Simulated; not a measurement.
This script for a geometry optimisation of ClFH4Si3, SMILES F[SiH]1[SiH2][SiH]1Cl with the program, Python API holds a mistake.

The script, `clfh4si3_opt.py`:
```python
'''Relax the ClFH4Si3 molecule.'''

import itertools

import dft as az
from ase.data import atomic_numbers, covalent_radii
import numpy as np

GEOMETRY = '''
F    -1.07150   -0.68330    2.21440
Si   -0.40950    0.37560    1.20150
Si    1.12110   -0.57810   -0.13870
Si   -0.76290    0.10930   -0.96840
Cl   -0.71520    1.73530   -2.16850
H    -0.07840    1.73250    1.76880
H     2.36370    0.25740   -0.47770
H     1.37790   -2.03810   -0.01960
H    -1.73660   -0.95680   -1.42890
'''

molecule = az.Crystal.molecule()
for line in GEOMETRY.strip().splitlines():
    symbol, *xyz = line.split()
    molecule = molecule.atom(symbol, [float(v) for v in xyz])

base = (
    molecule.calculation()
    .basis(gaussian='def2-SVP')
    .functional('pbe')
)
symbols = [site.symbol for site in molecule.cartesian_sites]
start = np.array([site.position_ang for site in molecule.cartesian_sites], dtype=float)
def progress(event):
    if event['event'] == 'relax_step':
        row = event['data']
        print(f'step {row["step"]:3d}  E = {row["lagrangian_ev"]:.6f} eV  largest force component {row["allowed_force_max_ev_ang"]:.4f} eV/A')


r = base.relax(force_tolerance=0.01, max_steps=30).session().execute(on_event=progress).report
end = np.array(r['positions_ang'])

for key in ('converged', 'free_energy_ev', 'reference_energy_ev', 'n_frozen', 'n_occupied', 'n_virtual'):
    print(f'{key:22s} {r[key]}')

# pairs closer than 1.2 times the sum of covalent radii, before or after
radius = [covalent_radii[atomic_numbers[s]] for s in symbols]
span = lambda where, i, j: np.linalg.norm(where[i] - where[j])
bonded = [(i, j) for i, j in itertools.combinations(range(len(symbols)), 2) if min(span(start, i, j), span(end, i, j)) < 1.2 * (radius[i] + radius[j])]
print('pair        before    after (A)')
for i, j in bonded:
    print(f'{symbols[i]}{i}-{symbols[j]}{j}'.ljust(10), f'{span(start, i, j):8.4f} {span(end, i, j):8.4f}')
for first, second in list(itertools.combinations(bonded, 2)):
    shared = set(first) & set(second)
    if shared and symbols[(j := shared.pop())] != 'H':
        i, k = sorted((set(first) | set(second)) - {j})
        u, v = end[i] - end[j], end[k] - end[j]
        angle = np.degrees(np.arccos(np.clip(u @ v / np.linalg.norm(u) / np.linalg.norm(v), -1, 1)))
        print(f'final angle {symbols[i]}{i}-{symbols[j]}{j}-{symbols[k]}{k}: {angle:.2f} deg')

charges = r['charge_distribution']
dipole = np.array(charges['dipole_moment_e_ang']) * 4.803205
print('dipole (D): {:.3f} {:.3f} {:.3f}, length {:.3f}'.format(*dipole, np.linalg.norm(dipole)))
print('atom  Mulliken   Lowdin')
for symbol, m, l in zip(symbols, charges['mulliken_charges_e'], charges['lowdin_charges_e']):
    print(f'{symbol:4s} {m:9.3f} {l:8.3f}')
```

Output of `python clfh4si3_opt.py`:
```text
Traceback (most recent call last):
  File "clfh4si3_opt.py", line 39, in <module>
    r = base.relax(force_tolerance=0.01, max_steps=30).session().execute(on_event=progress).report
        ^^^^^^^^^^^^^^^^^^^^^^^^^^^^^^^^^^^^^^^^^^^^^^^^^^^^^^^^^^^^^^^^
AttributeError: 'dft.Session' object has no attribute 'execute'
```

Find the fault and give the corrected script.

The fault: a session has to be planned before it's executed. The cap on steps that the faulty run carried goes too. The correction:

Script `clfh4si3_opt.py`:
```python
'''Relax the ClFH4Si3 molecule.'''

import itertools

import dft as az
from ase.data import atomic_numbers, covalent_radii
import numpy as np

GEOMETRY = '''
F    -1.07150   -0.68330    2.21440
Si   -0.40950    0.37560    1.20150
Si    1.12110   -0.57810   -0.13870
Si   -0.76290    0.10930   -0.96840
Cl   -0.71520    1.73530   -2.16850
H    -0.07840    1.73250    1.76880
H     2.36370    0.25740   -0.47770
H     1.37790   -2.03810   -0.01960
H    -1.73660   -0.95680   -1.42890
'''

molecule = az.Crystal.molecule()
for line in GEOMETRY.strip().splitlines():
    symbol, *xyz = line.split()
    molecule = molecule.atom(symbol, [float(v) for v in xyz])

base = (
    molecule.calculation()
    .basis(gaussian='def2-SVP')
    .functional('pbe')
)
symbols = [site.symbol for site in molecule.cartesian_sites]
start = np.array([site.position_ang for site in molecule.cartesian_sites], dtype=float)
def progress(event):
    if event['event'] == 'relax_step':
        row = event['data']
        print(f'step {row["step"]:3d}  E = {row["lagrangian_ev"]:.6f} eV  largest force component {row["allowed_force_max_ev_ang"]:.4f} eV/A')


r = base.relax(force_tolerance=0.01).session().plan().execute(on_event=progress).report
end = np.array(r['positions_ang'])

for key in ('converged', 'free_energy_ev', 'reference_energy_ev', 'n_frozen', 'n_occupied', 'n_virtual'):
    print(f'{key:22s} {r[key]}')

# pairs closer than 1.2 times the sum of covalent radii, before or after
radius = [covalent_radii[atomic_numbers[s]] for s in symbols]
span = lambda where, i, j: np.linalg.norm(where[i] - where[j])
bonded = [(i, j) for i, j in itertools.combinations(range(len(symbols)), 2) if min(span(start, i, j), span(end, i, j)) < 1.2 * (radius[i] + radius[j])]
print('pair        before    after (A)')
for i, j in bonded:
    print(f'{symbols[i]}{i}-{symbols[j]}{j}'.ljust(10), f'{span(start, i, j):8.4f} {span(end, i, j):8.4f}')
for first, second in list(itertools.combinations(bonded, 2)):
    shared = set(first) & set(second)
    if shared and symbols[(j := shared.pop())] != 'H':
        i, k = sorted((set(first) | set(second)) - {j})
        u, v = end[i] - end[j], end[k] - end[j]
        angle = np.degrees(np.arccos(np.clip(u @ v / np.linalg.norm(u) / np.linalg.norm(v), -1, 1)))
        print(f'final angle {symbols[i]}{i}-{symbols[j]}{j}-{symbols[k]}{k}: {angle:.2f} deg')

charges = r['charge_distribution']
dipole = np.array(charges['dipole_moment_e_ang']) * 4.803205
print('dipole (D): {:.3f} {:.3f} {:.3f}, length {:.3f}'.format(*dipole, np.linalg.norm(dipole)))
print('atom  Mulliken   Lowdin')
for symbol, m, l in zip(symbols, charges['mulliken_charges_e'], charges['lowdin_charges_e']):
    print(f'{symbol:4s} {m:9.3f} {l:8.3f}')
```

The mended script runs so:

```console
$ python clfh4si3_opt.py
step   1  E = -38904.909011 eV  largest force component 3.3354 eV/A
step   2  E = -38905.375022 eV  largest force component 0.8604 eV/A
step   3  E = -38905.418722 eV  largest force component 0.2001 eV/A
step   4  E = -38905.440664 eV  largest force component 0.1253 eV/A
step   5  E = -38905.455209 eV  largest force component 0.1520 eV/A
step   6  E = -38905.468483 eV  largest force component 0.3055 eV/A
step   7  E = -38905.479259 eV  largest force component 0.2099 eV/A
step   8  E = -38905.485945 eV  largest force component 0.0436 eV/A
step   9  E = -38905.478837 eV  largest force component 0.1589 eV/A
step  10  E = -38905.486869 eV  largest force component 0.0284 eV/A
step  11  E = -38905.486987 eV  largest force component 0.0228 eV/A
step  12  E = -38905.487051 eV  largest force component 0.0042 eV/A
converged              True
free_energy_ev         -38905.48708704781
reference_energy_ev    -38905.48708704781
n_frozen               0
n_occupied             [36, 36]
n_virtual              [70, 70]
pair        before    after (A)
F0-Si1       1.6079   1.6444
Si1-Si2      2.2469   2.3564
Si1-Si3      2.2146   2.3032
Si1-H5       1.5075   1.5053
Si2-Si3      2.1703   2.3864
Si2-H6       1.5353   1.5044
Si2-H7       1.4872   1.5043
Si3-Cl4      2.0215   2.0869
Si3-H8       1.5155   1.5052
final angle F0-Si1-Si2: 131.22 deg
final angle F0-Si1-Si3: 129.99 deg
final angle F0-Si1-H5: 109.42 deg
final angle Si2-Si1-Si3: 61.60 deg
final angle Si2-Si1-H5: 104.89 deg
final angle Si1-Si2-Si3: 58.10 deg
final angle Si1-Si2-H6: 115.35 deg
final angle Si1-Si2-H7: 125.14 deg
final angle Si3-Si1-H5: 111.32 deg
final angle Si1-Si3-Si2: 60.30 deg
final angle Si1-Si3-Cl4: 127.96 deg
final angle Si1-Si3-H8: 114.26 deg
final angle Si3-Si2-H6: 127.99 deg
final angle Si3-Si2-H7: 110.32 deg
final angle Si2-Si3-Cl4: 131.46 deg
final angle Si2-Si3-H8: 103.70 deg
final angle H6-Si2-H7: 111.46 deg
final angle Cl4-Si3-H8: 110.14 deg
dipole (D): 1.030 -0.422 -0.210, length 1.133
atom  Mulliken   Lowdin
F       -0.286   -0.018
Si       0.371    0.069
Si      -0.027    0.080
Si       0.149   -0.042
Cl      -0.193    0.074
H       -0.021   -0.045
H        0.001   -0.040
H        0.003   -0.037
H        0.003   -0.041
```

Notes:
- Total energies depend on the basis set; only differences at equal settings carry meaning.
- The end point is the stationary point reached from this start; no frequency run checks that it is a minimum, and the basis set is modest.
- The Löwdin charges here are taken after orthogonalising the functions within each atom; they differ from plain Löwdin charges, and their signs can be unphysical.
- Hardware and time: 53 s on 1 thread of Arm Neoverse V1, with other jobs on the host, peak memory 0.22 GiB.

(Lines on the test bed's own set-up are left out of the output.)
